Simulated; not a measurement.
# 4 structures of Sb: ranking of polymorphs by energy from a Python script

Computed with an electronic-structure code, driven from Python. Level of theory: DFT PBEsol, plane waves, PAW.

**1. Starting point**

Sb Im-3m: Symmetry: Im-3m, No. 229, cubic system. The conventional cell has a = 3.450 Å, b = 3.450 Å, c = 3.450 Å, α = 90.00°, β = 90.00°, γ = 90.00°. Sb (site symmetry m-3m) is surrounded by 8 Sb at 2.99 Å.

Sb P2_1/m: Symmetry: P2_1/m, No. 11, monoclinic system. The conventional cell has a = 3.122 Å, b = 4.348 Å, c = 4.406 Å, α = 90.00°, β = 90.51°, γ = 90.00°. Around Sb (site symmetry m) lie 6 Sb at 3.04 to 3.15 Å.

Sb Pm-3m: Symmetry: Pm-3m, No. 221, cubic system. The conventional cell has a = 3.160 Å, b = 3.160 Å, c = 3.160 Å, α = 90.00°, β = 90.00°, γ = 90.00°. Sb (site symmetry m-3m) has 6 Sb at 3.16 Å as nearest neighbours.

Sb R-3m: The structure is trigonal, space group R-3m (No. 166). Conventional cell: a = 4.308 Å, b = 4.308 Å, c = 11.274 Å, α = 90.00°, β = 90.00°, γ = 120.00°. Sb (site symmetry 3m) has 3 Sb at 2.91 Å as nearest neighbours.

The script holds or builds the structure itself.

**2. The code**

Input file polymorphs.py:

```python
"""Which structure of Sb is lowest in energy, after relaxing cells and atoms."""

import warnings

import dft as az
import numpy as np
import spglib


def compute(name, crystal):
    calc = (
        crystal.calculation()
        .functional("pbesol")
        .basis(31 * az.Ry)
        .kpoints(spacing=0.27)
        .occupations("gaussian", width=0.05)
        .stress()
        .band_table()
    )
    calc = calc.relax(force_tolerance=0.03, max_steps=60, cell=True)
    return calc.run(threads=1)


def volume_per_atom(outcome):
    return abs(np.linalg.det(outcome.lattice.cell_ang)) / len(outcome.lattice.sites)


def pressure_gpa(outcome):
    return float(np.trace(outcome.report["stress_gpa"]) / 3)


def space_group(outcome):
    sites = outcome.report["lattice"]["sites"]
    kinds = sorted({site["symbol"] for site in sites})
    cell = (outcome.lattice.cell_ang, [site["position_frac"] for site in sites], [kinds.index(site["symbol"]) for site in sites])
    return spglib.get_spacegroup(cell, symprec=0.01)


def main() -> None:
    warnings.simplefilter("ignore")

    phases = {}
    im_3m = (
        az.Lattice.bcc(3.45)
        .space_group(229)
        .atom("Sb", (0.0, 0.0, 0.0))
        .primitive()
    )
    phases["Im-3m"] = im_3m
    p2_1_m = (
        az.Lattice.of((3.1224, 0.0, 0.0), (0.0, 4.34752, 0.0), (-0.03891, 0.0, 4.40585))
        .atom("Sb", (0.98861, 0.75, 0.75883))
        .atom("Sb", (0.01139, 0.25, 0.24117))
    )
    phases["P2_1/m"] = p2_1_m
    pm_3m = (
        az.Lattice.of((3.16, 0.0, 0.0), (0.0, 3.16, 0.0), (0.0, 0.0, 3.16))
        .atom("Sb", (0.0, 0.0, 0.0))
    )
    phases["Pm-3m"] = pm_3m
    r_3m = (
        az.Lattice.from_parameters(4.3084, 4.3084, 11.274, alpha=90, beta=90, gamma=120)
        .space_group(166)
        .atom("Sb", (1 / 3, 2 / 3, 0.90016))
        .primitive()
    )
    phases["R-3m"] = r_3m

    done = {name: compute(name, crystal) for name, crystal in phases.items()}

    energy = {name: o.report["energy_sigma0_ev"] / len(o.lattice.sites) for name, o in done.items()}
    lowest = min(energy.values())
    rows = [(name, len(o.lattice.sites), 1000 * (energy[name] - lowest), volume_per_atom(o), pressure_gpa(o), space_group(o)) for name, o in done.items()]
    rows.sort(key=lambda row: row[2])
    print("| phase | atoms | dE (meV/atom) | V (A^3/atom) | P (GPa) | space group |")
    print("| --- | --- | --- | --- | --- | --- |")
    for row in rows:
        print(f"| {row[0]} | {row[1]:d} | {row[2]:.1f} | {row[3]:.3f} | {row[4]:.2f} | {row[5]} |")


if __name__ == "__main__":
    main()
```

**3. Running it**

Started as:

```
$ python polymorphs.py
```

**Question.** How long does this script take on 1 thread of Arm Neoverse V1, shared host, and how much memory does it need?

About 96 s, with a peak of 0.48 GiB.
